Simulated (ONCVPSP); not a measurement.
# An ONCV potential for Ac, from input to tests

Task: generate the file, and judge it by its errors in other configurations, its logarithmic derivatives, its ghosts and its cutoff.

Program: ONCVPSP 4.0.1. Reference atom: LDA (Perdew-Wang 92), scalar-relativistic, spherical and spin-unpolarised. All values are calculated.

**1. The atom and the settings**

Typed settings, in words:

| Property | Result |
| --- | --- |
| element | actinium (Ac, Z = 89) |
| type | optimised norm-conserving Vanderbilt (ONCV) |
| frozen core | [Xe] 4f14 5d10 |
| valence charge | 11 |
| reference configuration | 6s2 6p6 6d1 7s2 |
| partial waves | 6s+7s: rc 2.35 bohr, ncon 3, nbas 8, qcut 4.7 1/bohr, 2 projectors; 6p: rc 2.45 bohr, ncon 5, nbas 8, qcut 4.8 1/bohr, 2 projectors, debl 3 Ha; 6d: rc 3.35 bohr, ncon 4, nbas 9, qcut 2.6 1/bohr, 2 projectors, debl 1.1 Ha; f scattering state at 0.13 Ha: rc 2.70 bohr, ncon 3, nbas 7, qcut 3.5 1/bohr, 2 projectors, debl 3.3 Ha |
| local potential | polynomial inside 1.85 bohr (lpopt 1, dvloc0 0 Ha) |
| core correction | Teter function, fcfact 6, rcfact 1 |

The outer shells as boxes (Hund's rule for the drawing; the calculation is spin-unpolarised):

```
[Xe] core
4f [↑↓][↑↓][↑↓][↑↓][↑↓][↑↓][↑↓]
5d [↑↓][↑↓][↑↓][↑↓][↑↓]
6s [↑↓]
6p [↑↓][↑↓][↑↓]
6d [↑ ][  ][  ][  ][  ]
7s [↑↓]
```

The nodes and maxima of the atom's own shells, from an earlier all-electron run, set the scale for the radii.

All-electron outer shells of the reference configuration (LDA (PZ), scalar-relativistic, ld1.x):

| shell | level (eV) | outermost node (bohr) | outermost maximum (bohr) |
| --- | --- | --- | --- |
| 6s | -40.82 | 0.83 | 1.45 |
| 6p | -20.25 | 0.95 | 1.75 |
| 7s | -4.09 | 1.90 | 3.71 |
| 6d | -2.38 | 1.17 | 2.65 |
| 7p | -1.25 | 2.40 | 5.20 |
| 5f | -0.12 | 0.47 | 1.27 |

**2. Generating the potential**

Ac.dat

```
# ATOM AND REFERENCE CONFIGURATION
# atsym  z   nc   nv     iexc    psfile
  Ac 89.00   13    4  -001012      upf
#
#   n    l    f
    1    0    2.00
    2    0    2.00
    2    1    6.00
    3    0    2.00
    3    1    6.00
    3    2   10.00
    4    0    2.00
    4    1    6.00
    4    2   10.00
    4    3   14.00
    5    0    2.00
    5    1    6.00
    5    2   10.00
    6    0    2.00
    6    1    6.00
    6    2    1.00
    7    0    2.00
#
# PSEUDOPOTENTIAL AND OPTIMIZATION
# lmax
    3
#
#   l,   rc,      ep,       ncon, nbas, qcut
    0    2.35    0.00    3    8    4.70
    1    2.45    0.00    5    8    4.80
    2    3.35    0.00    4    9    2.60
    3    2.70    0.13    3    7    3.50
#
# LOCAL POTENTIAL
# lloc, lpopt,  rc(5),   dvloc0
    4    1    1.85    0.00
#
# VANDERBILT-KLEINMAN-BYLANDER PROJECTORs
# l, nproj, debl
    0    2    3.50
    1    2    3.00
    2    2    1.10
    3    2    3.30
#
# MODEL CORE CHARGE
# icmod, fcfact, rcfact
    3    6.00    1.00
#
# LOG DERIVATIVE ANALYSIS
# epsh1, epsh2, depsh
   -3.00    5.00    0.02
#
# OUTPUT GRID
# rlmax, drl
    6.00    0.01
#
# TEST CONFIGURATIONS
# ncnf
    4
# nvcnf
#   n    l    f
    4
    6    0    2.00
    6    1    6.00
    6    2    1.00
    7    0    1.00
#
    4
    6    0    2.00
    6    1    6.00
    6    2    1.00
    7    0    0.00
#
    4
    6    0    2.00
    6    1    6.00
    6    2    0.00
    7    0    0.00
#
    5
    6    0    2.00
    6    1    6.00
    6    2    1.00
    7    0    1.00
    7    1    1.00
#
```

Run with:

```console
$ oncvpsp.x < Ac.dat > Ac.out
```

What the program wrote to Ac.out (without the consistency checks and plot data):

```text
ONCVPSP  (Optimized Norm-Conservinng Vanderbilt PSeudopotential)
scalar-relativistic version 4.0.1

#   n    l    f        energy (Ha)
    1    0    2.00    -3.9337951E+03
    2    0    2.00    -7.2625306E+02
    2    1    6.00    -6.0982084E+02
    3    0    2.00    -1.8109062E+02
    3    1    6.00    -1.4850420E+02
    3    2   10.00    -1.1881566E+02
    4    0    2.00    -4.4963459E+01
    4    1    6.00    -3.4308379E+01
    4    2   10.00    -2.3114909E+01
    4    3   14.00    -1.1063478E+01
    5    0    2.00    -9.6603251E+00
    5    1    6.00    -6.4349827E+00
    5    2   10.00    -2.9465798E+00
    6    0    2.00    -1.5004633E+00
    6    1    6.00    -7.4421212E-01
    6    2    1.00    -8.7215785E-02
    7    0    2.00    -1.5014197E-01

Reference configufation results
  iterations    23
  all-electron total energy (Ha)   -2.56908115D+04

Begin loop to  construct optimized pseudo wave functions
and semi-local pseudopoentials for all angular momenta

Calculating optimized projector #   1

 for l=   0

    Fraction of norm inside rc  0.919884
    Optimizing pswf for qcut=   4.70 a_B^-1,  ecut=  11.04 Ha
    Residual kinetic energy error=  1.05D-05 Ha

    Energy error per electron        Cutoff
         Ha          eV             Ha
         0.01000     0.27211        6.07
         0.00100     0.02721        8.10
         0.00010     0.00272        9.52
         0.00001     0.00027       12.21

Calculating optimized projector #   2

 for l=   0

    Fraction of norm inside rc  0.060843
    Optimizing pswf for qcut=   4.70 a_B^-1,  ecut=  11.04 Ha
    Residual kinetic energy error=  8.28D-06 Ha

    Energy error per electron        Cutoff
         Ha          eV             Ha
         0.01000     0.27211        4.76
         0.00100     0.02721        7.53
         0.00010     0.00272        9.31
         0.00001     0.00027       11.59

   Wellstate for l =  1  n =  9
     eigenvalue =   2.2558
     asymptotic potential =   2.7558
     half-point radius =  5.0034

Calculating optimized projector #   1

 for l=   1

    Fraction of norm inside rc  0.787451
    Optimizing pswf for qcut=   4.80 a_B^-1,  ecut=  11.51 Ha
    Residual kinetic energy error=  2.95D-04 Ha

    Energy error per electron        Cutoff
         Ha          eV             Ha
         0.01000     0.27211        7.12
         0.00100     0.02721       10.09
         0.00010     0.00272       21.70
         0.00001     0.00027       32.26

Calculating optimized projector #   2

 for l=   1

    Fraction of norm inside rc  0.124549
    Optimizing pswf for qcut=   4.80 a_B^-1,  ecut=  11.51 Ha
    Residual kinetic energy error=  1.48D-03 Ha

    Energy error per electron        Cutoff
         Ha          eV             Ha
         0.01000     0.27211        8.64
         0.00100     0.02721       12.19
         0.00010     0.00272       32.20
         0.00001     0.00027       39.89

   Wellstate for l =  2  n =  8
     eigenvalue =   1.0128
     asymptotic potential =   1.5128
     half-point radius =  6.3524

Calculating optimized projector #   1

 for l=   2

    Fraction of norm inside rc  0.533054
    Optimizing pswf for qcut=   2.60 a_B^-1,  ecut=   3.38 Ha
    Residual kinetic energy error=  1.29D-03 Ha

    Energy error per electron        Cutoff
         Ha          eV             Ha
         0.01000     0.27211        2.43
         0.00100     0.02721        3.79
         0.00010     0.00272       15.53
         0.00001     0.00027       26.34

Calculating optimized projector #   2

 for l=   2

    Fraction of norm inside rc  0.198460
    Optimizing pswf for qcut=   2.60 a_B^-1,  ecut=   3.38 Ha
    Residual kinetic energy error=  8.54D-03 Ha

    Energy error per electron        Cutoff
         Ha          eV             Ha
         0.01000     0.27211        3.32
         0.00100     0.02721        4.48
         0.00010     0.00272       10.12
         0.00001     0.00027       20.33

WARNING wellstate: localized bound state found for n= 5 l= 3
WARNING this state with energy -0.00437353
WARNING will be used for the first projector

   Wellstate for l =  3  n =  8
     eigenvalue =   3.2956
     asymptotic potential =   3.7956
     half-point radius =  4.3136

Calculating optimized projector #   1

 for l=   3

    Fraction of norm inside rc  0.760133
    Optimizing pswf for qcut=   3.51 a_B^-1,  ecut=   6.15 Ha
    Residual kinetic energy error=  1.09D-01 Ha

    Energy error per electron        Cutoff
         Ha          eV             Ha
         0.01000     0.27211       26.82
         0.00100     0.02721       44.95

Calculating optimized projector #   2

 for l=   3

    Fraction of norm inside rc  0.213670
    Optimizing pswf for qcut=   3.51 a_B^-1,  ecut=   6.15 Ha
    Residual kinetic energy error=  1.43D+00 Ha

    Energy error per electron        Cutoff
         Ha          eV             Ha
         0.01000     0.27211       58.57

Construct Vanderbilt / Kleinmman-Bylander projectors

B matrix Hermiticity error, ll=   0
   1   2    1.1534E-04

  Orthonormal projector coefficients  4.8800E+00  7.2078E-01

B matrix Hermiticity error, ll=   1
   1   2    2.5278E-04

  Orthonormal projector coefficients  4.9857E+00  7.8792E-01

B matrix Hermiticity error, ll=   2
   1   2   -5.1673E-05

  Orthonormal projector coefficients  5.3163E+00  1.1758E+00

B matrix Hermiticity error, ll=   3
   1   2    2.5791E-04

  Orthonormal projector coefficients -4.1207E+01 -1.6336E+00

Model core correction analysis
  based on d2Exc/dn_idn_j

d2excae - all-electron derivatives

   -2.100984D-02   -1.738921D-02   -5.206469D-03   -1.904122D-03
   -1.738917D-02   -1.871398D-02   -9.298575D-03   -3.898875D-03
   -5.206451D-03   -9.298442D-03   -1.497289D-02   -1.474975D-02
   -1.904089D-03   -3.898509D-03   -1.474676D-02   -1.936925D-02

d2excps - pseudofunction derivatives with no core correction

   -3.681741D-02   -2.437686D-02   -6.392593D-03   -3.528830D-03
   -2.437809D-02   -2.336209D-02   -1.032077D-02   -4.478975D-03
   -6.392781D-03   -1.032071D-02   -1.540736D-02   -1.488791D-02
   -3.529389D-03   -4.478644D-03   -1.488492D-02   -1.954850D-02

rms 2nd derivative error    4.875154E-03

rmatch, rhocmatch    1.4066    2.4461

Teter function model core charge with specified parameters

d2excps - pseudofunction derivatives with core correction

   -2.750335D-02   -2.139724D-02   -6.096688D-03   -2.520761D-03
   -2.139739D-02   -2.207089D-02   -1.017152D-02   -4.190251D-03
   -6.096750D-03   -1.017145D-02   -1.538751D-02   -1.486160D-02
   -2.520791D-03   -4.189902D-03   -1.485862D-02   -1.943520D-02

rms 2nd derivative error    2.369143E-03

Pseudoatom total energy  -29.834361

Diagnostic tests using Vanderbilt-Kleinman-Bylander pseudopotentials
  1 or more projectors used as specified by nproj input data

   l    rcore       rmatch      e in        delta e   norm test  slope test

   0   2.3529369   2.4243771  -1.5004633   0.0000181   1.0001397   1.0001484
   0   2.3529369   2.4243771  -0.1501420   0.0000021   1.0000345   1.0000251

   1   2.4535569   2.5280522  -0.7442121  -0.0000017   1.0000624   1.0000694
   1   2.4535569   2.5280522   2.2557879   0.0000413   1.0002174   1.0002174

   2   3.3689077   3.4711951  -0.0872158   0.0000001   1.0000202   1.0000232
   2   3.3689077   3.4711951   1.0127842   0.0000089   1.0001305   1.0001305

   3   2.7000004   2.7819783  -0.0043735  -0.0004949   0.9970028   0.9940208
   3   2.7000004   2.7819783   3.2956265  -0.0029903   0.9982218   0.9982218

 Testing for bound ghosts
   n   l    E NL Schr. Eq   E Basis Diag.   E Cutoff

   1   0       -1.500445       -1.500463     47.73
   2   0       -0.150140       -0.125924     47.73

   2   1       -0.744214       -0.744201     50.37

   3   2       -0.087216       -0.086329     39.01

       3                      -14.630995     40.64  WARNING - GHOST(-)
   4   3       -0.004868       -0.001460     40.64

 Testing for highly-localized positive-energy ghosts
       l    <radius>/rc     E Basis Diag.   E Cutoff

       0        0.546930        2.807144     47.73  WARNING - GHOST(+)

       1        0.946553        5.998563     50.37  WARNING - GHOST(+)

       2        0.826891        7.466513     39.01  WARNING - GHOST(+)

       3        0.929135        3.715957     40.64  WARNING - GHOST(+)

       3        0.776844        9.064363     40.64  WARNING - GHOST(+)

       3        0.567330       18.277724     40.64  WARNING - GHOST(+)

       3        0.638385       27.032815     40.64  WARNING - GHOST(+)

Test configuration 0

   n   l     f        eae           eps        diff
   1   0  2.0000-3933.79509404
   2   0  2.0000 -726.25305520
   2   1  6.0000 -609.82083695
   3   0  2.0000 -181.09062172
   3   1  6.0000 -148.50420240
   3   2 10.0000 -118.81566312
   4   0  2.0000  -44.96345944
   4   1  6.0000  -34.30837850
   4   2 10.0000  -23.11490863
   4   3 14.0000  -11.06347787
   5   0  2.0000   -9.66032507
   5   1  6.0000   -6.43498270
   5   2 10.0000   -2.94657981
   6   0  2.0000   -1.50046330   -1.50044516    1.81D-05
   6   1  6.0000   -0.74421212   -0.74421382   -1.70D-06
   6   2  1.0000   -0.08721579   -0.08721569    9.69D-08
   7   0  2.0000   -0.15014197   -0.15013987    2.10D-06

    Total energies and differences
      AE_ref= -2.56908115D+04  AE_tst= -2.56908115D+04  dif=  0.00D+00
      PS_ref= -2.98343606D+01  PS_tst= -2.98343606D+01  dif=  7.11D-15
      PSP excitation error= -7.11D-15

Test configuration 1

   n   l     f        eae           eps        diff
   1   0  2.0000-3934.01256516
   2   0  2.0000 -726.46999675
   2   1  6.0000 -610.03777545
   3   0  2.0000 -181.30758877
   3   1  6.0000 -148.72116692
   3   2 10.0000 -119.03259605
   4   0  2.0000  -45.18039089
   4   1  6.0000  -34.52529446
   4   2 10.0000  -23.33180333
   4   3 14.0000  -11.28036998
   5   0  2.0000   -9.87690752
   5   1  6.0000   -6.65144054
   5   2 10.0000   -3.16274739
   6   0  2.0000   -1.71533214   -1.71626481   -9.33D-04
   6   1  6.0000   -0.95741846   -0.95767271   -2.54D-04
   6   2  1.0000   -0.28070114   -0.28063320    6.79D-05
   7   0  1.0000   -0.32789925   -0.32798039   -8.11D-05

    Total energies and differences
      AE_ref= -2.56908115D+04  AE_tst= -2.56905744D+04  dif=  2.37D-01
      PS_ref= -2.98343606D+01  PS_tst= -2.95971068D+01  dif=  2.37D-01
      PSP excitation error= -9.45D-05

Test configuration 2

   n   l     f        eae           eps        diff
   1   0  2.0000-3934.26520788
   2   0  2.0000 -726.72191275
   2   1  6.0000 -610.28968209
   3   0  2.0000 -181.55947982
   3   1  6.0000 -148.97305143
   3   2 10.0000 -119.28444915
   4   0  2.0000  -45.43215113
   4   1  6.0000  -34.77702066
   4   2 10.0000  -23.58349255
   4   3 14.0000  -11.53205035
   5   0  2.0000  -10.12794057
   5   1  6.0000   -6.90222054
   5   2 10.0000   -3.41297542
   6   0  2.0000   -1.96280337   -1.96519687   -2.39D-03
   6   1  6.0000   -1.20125093   -1.20192347   -6.73D-04
   6   2  1.0000   -0.49815289   -0.49797494    1.78D-04

    Total energies and differences
      AE_ref= -2.56908115D+04  AE_tst= -2.56901510D+04  dif=  6.61D-01
      PS_ref= -2.98343606D+01  PS_tst= -2.91734199D+01  dif=  6.61D-01
      PSP excitation error= -3.79D-04

Test configuration 3

psatom: WARNING lschvkbb convergence error n,l,iter=   3   2   5
ea(ii),et,emin,emax -1.032161E-01 -1.135377E-01 -1.135377E-01 -1.135377E-01
run_config: WARNING for fully non-local PS atom, stg. 1
 WARNING no output for configuration 4

Test configuration 4

   n   l     f        eae           eps        diff
   1   0  2.0000-3933.84439200
   2   0  2.0000 -726.30218467
   2   1  6.0000 -609.86993537
   3   0  2.0000 -181.13985936
   3   1  6.0000 -148.55343489
   3   2 10.0000 -118.86488082
   4   0  2.0000  -45.01271550
   4   1  6.0000  -34.35762589
   4   2 10.0000  -23.16414605
   4   3 14.0000  -11.11271718
   5   0  2.0000   -9.70939967
   5   1  6.0000   -6.48397858
   5   2 10.0000   -2.99540534
   6   0  2.0000   -1.54860209   -1.54930614   -7.04D-04
   6   1  6.0000   -0.79100469   -0.79113848   -1.34D-04
   6   2  1.0000   -0.12267692   -0.12256501    1.12D-04
   7   0  1.0000   -0.17875701   -0.17878257   -2.56D-05
   7   1  1.0000   -0.06784467   -0.06787008   -2.54D-05

    Total energies and differences
      AE_ref= -2.56908115D+04  AE_tst= -2.56907042D+04  dif=  1.07D-01
      PS_ref= -2.98343606D+01  PS_tst= -2.97270534D+01  dif=  1.07D-01
      PSP excitation error=  1.10D-05
```

Wall time 5.2 s (1 thread of AMD EPYC 9R45, shared host).

The projector energies used in the f channel were -0.004, 3.296 Ha; the program set a typed value aside.

All-electron and pseudo partial waves u(r) = r·R(r), from the program's wave files:

```
r (bohr)    6p AE   6p PS
   0.168  -0.0443  0.0077
   0.335   0.2285  0.0341
   0.503  -0.2751  0.0869
   0.670  -0.4410  0.1700
   0.838  -0.2283  0.2821
   1.005   0.1137  0.4135
   1.172   0.4267  0.5517
   1.340   0.6527  0.6800
   1.508   0.7842  0.7775
   1.675   0.8377  0.8287
   1.842   0.8354  0.8317
   2.010   0.7958  0.7951
   2.178   0.7343  0.7343
   2.345   0.6625  0.6625
   2.512   0.5877  0.5876
   2.680   0.5141  0.5140
   2.848   0.4450  0.4450
   3.015   0.3826  0.3825
   3.182   0.3267  0.3267
   3.350   0.2773  0.2773
   3.518   0.2343  0.2343
   3.685   0.1975  0.1975
   3.852   0.1660  0.1659
   4.020   0.1389  0.1389
   4.188   0.1160  0.1160
   4.355   0.0968  0.0968
```

Densities times 4π (e/bohr³); a dash where the program caps the true core:

```
r (bohr)  pseudo valence  true core  model core
   0.168          0.5772          –       14.03
   0.503          0.9602          –       9.747
   0.838           1.717          –       4.578
   1.172           2.373      8.567       1.362
   1.508           2.342      1.408      0.2148
   1.842           1.631     0.2244     0.01072
   2.178           0.893    0.03545   9.641e-05
   2.512          0.4642   0.005722   0.0001672
   2.848          0.2524  0.0009251   9.444e-07
   3.182          0.1513  0.0001533   1.119e-05
   3.518         0.09887  2.543e-05           0
   3.852         0.06852    4.3e-06    1.36e-06
   4.188         0.04867   7.62e-07           0
```

**3. The configuration tests of the same run**

1 test gave no usable energy difference (6s2 6p6 6d0 7s0).

Energies count from the reference configuration 6s2 6p6 6d1 7s2; the error is all-electron less pseudo.

```tsv
valence configuration	charge	ΔE all-electron (eV)	error AE − PS (meV)
6s2 6p6 6d1 7s1	+1	6.453	-2.6
6s2 6p6 6d1 7s0	+2	17.975	-10
6s2 6p6 6d1 7s1 7p1	0	2.920	+0.3
```

**4. Scattering by logarithmic derivatives**

Taken from the files of the generation run. The phase is arctan(r·R′/R) of the radial function R, unwrapped, with energies in Ha. A pole is an energy at which the radial function vanishes at the test radius. The pseudo phase is shifted by a multiple of π to meet the all-electron one at the reference energy. Levels narrower than the energy grid can be missing from the poles. The last column is the largest difference on the grid between −0.5 and +0.5 Ha.

| channel | radius (bohr) | reference (Ha) | poles AE | poles PS | window around the reference with phases within 0.05 rad (Ha) | largest difference near zero (rad) |
| --- | --- | --- | --- | --- | --- | --- |
| s | 2.38 | -0.15 | -1.17, 3.90 | -1.17, 2.67, 4.27 | below 2.5 | 0.001 |
| p | 2.48 | -0.74 | -0.17, 4.63 | -0.17, 4.49 | the whole range | 0.001 |
| d | 3.41 | -0.09 | -2.94, 0.30, 2.62 | 0.30, 2.64 | -2.9 to 3.6 | 0.000 |
| f | 2.73 | -0.00 | 0.18, 2.73 | 1.10, 4.67 | 0.0 to 0.1 | 0.687 |

Phases (rad) along the scan:

```
E (Ha)    f AE    f PS     d AE     d PS
 -2.98   1.399   1.527    1.429   -1.711
 -2.54   1.383   1.523   -1.726   -1.726
 -2.10   1.362   1.517   -1.746   -1.746
 -1.66   1.331   1.509   -1.775   -1.775
 -1.22   1.283   1.496   -1.825   -1.825
 -0.78   1.186   1.466   -1.941   -1.941
 -0.34   0.815   1.333   -2.602   -2.602
  0.10  -1.440  -1.372   -4.551   -4.551
  0.54  -1.910  -1.533   -4.843   -4.843
  0.98  -2.847  -1.566   -5.305   -5.305
  1.42  -4.235  -1.581   -7.382   -7.381
  1.86  -4.528  -1.592   -7.710   -7.710
  2.30  -4.642  -1.602   -7.809   -7.807
  2.74  -4.714  -1.615   -7.870   -7.866
  3.18  -4.779  -1.641   -7.934   -7.923
  3.62  -4.866  -1.954   -8.054   -8.007
  4.06  -5.066  -4.666   -8.892   -8.256
  4.50  -6.347  -4.706  -10.713  -10.180
  4.94  -7.508  -4.720  -10.880  -10.766
```

**5. Plane-wave cutoff and ghosts**

From the same output: the cutoffs (Ha) at which the residual kinetic energy of the hardest occupied pseudo-wave falls to 1 and 0.1 mHa per electron are 10 Ha and 22 Ha.

The program's own ghost test: GHOST(-) flagged for f at -398.1 eV; GHOST(+) flagged for s at 76.4 eV, p at 163.2 eV, d at 203.2 eV, f at 101.1 eV, f at 246.7 eV.

Cutoff (Ha) at which the first wave of each channel reaches a given error (Ha per electron):

```
  error    s     p    d     f
1.0e-02  6.1   7.1  2.4  26.8
3.2e-03  7.1   8.8  3.0  31.6
1.0e-03  8.1  10.1  3.8  45.0
3.2e-04  8.8  11.8  5.9  66.6
```

**6. Summary of results**

| quantity | value |
| --- | --- |
| cutoffs for 1 and 0.1 mHa per electron, occupied waves | 10 Ha and 22 Ha |
| bound ghosts | f at -398.13 eV |
| GHOST(+) flags | s at 76 eV, p at 163 eV, d at 203 eV, f at 101 eV and 3 more |
| largest test error (AE − PS) | -10 meV, for 6s2 6p6 6d1 7s0 (1 test unsolved) |
| largest phase difference near zero energy, channels read | 0.687 rad |
| rms error of d²Exc/dn², without and with the model core | 4.88 and 2.37 mHa |
| projector energies reset by the program | f: -0.004, 3.296 Ha |

In words: A bound ghost (f) makes it unfit for use: electrons can fall into a state that the atom doesn't have. By total energies transferability is good where solved: the largest error is 10 meV on 18.0 eV, for 6s2 6p6 6d1 7s0. Atomic tests can pass in spite of a ghost, since they solve only for the levels asked. Of the tests 1 gave no usable energy difference, which is a warning in itself. It counts as soft on the atom at that tolerance, with 10 Ha needed at the looser tolerance. At the looser tolerance the 6p wave is the slowest; 6s needs 8 Ha. That counts occupied waves only; other projectors can need more. Of the channels read, f scatters worst near zero energy, by up to 0.69 rad. The program also flags highly localised states, GHOST(+) (s, p, d, f). These are tests on the free atom; a crystal test is still owed.
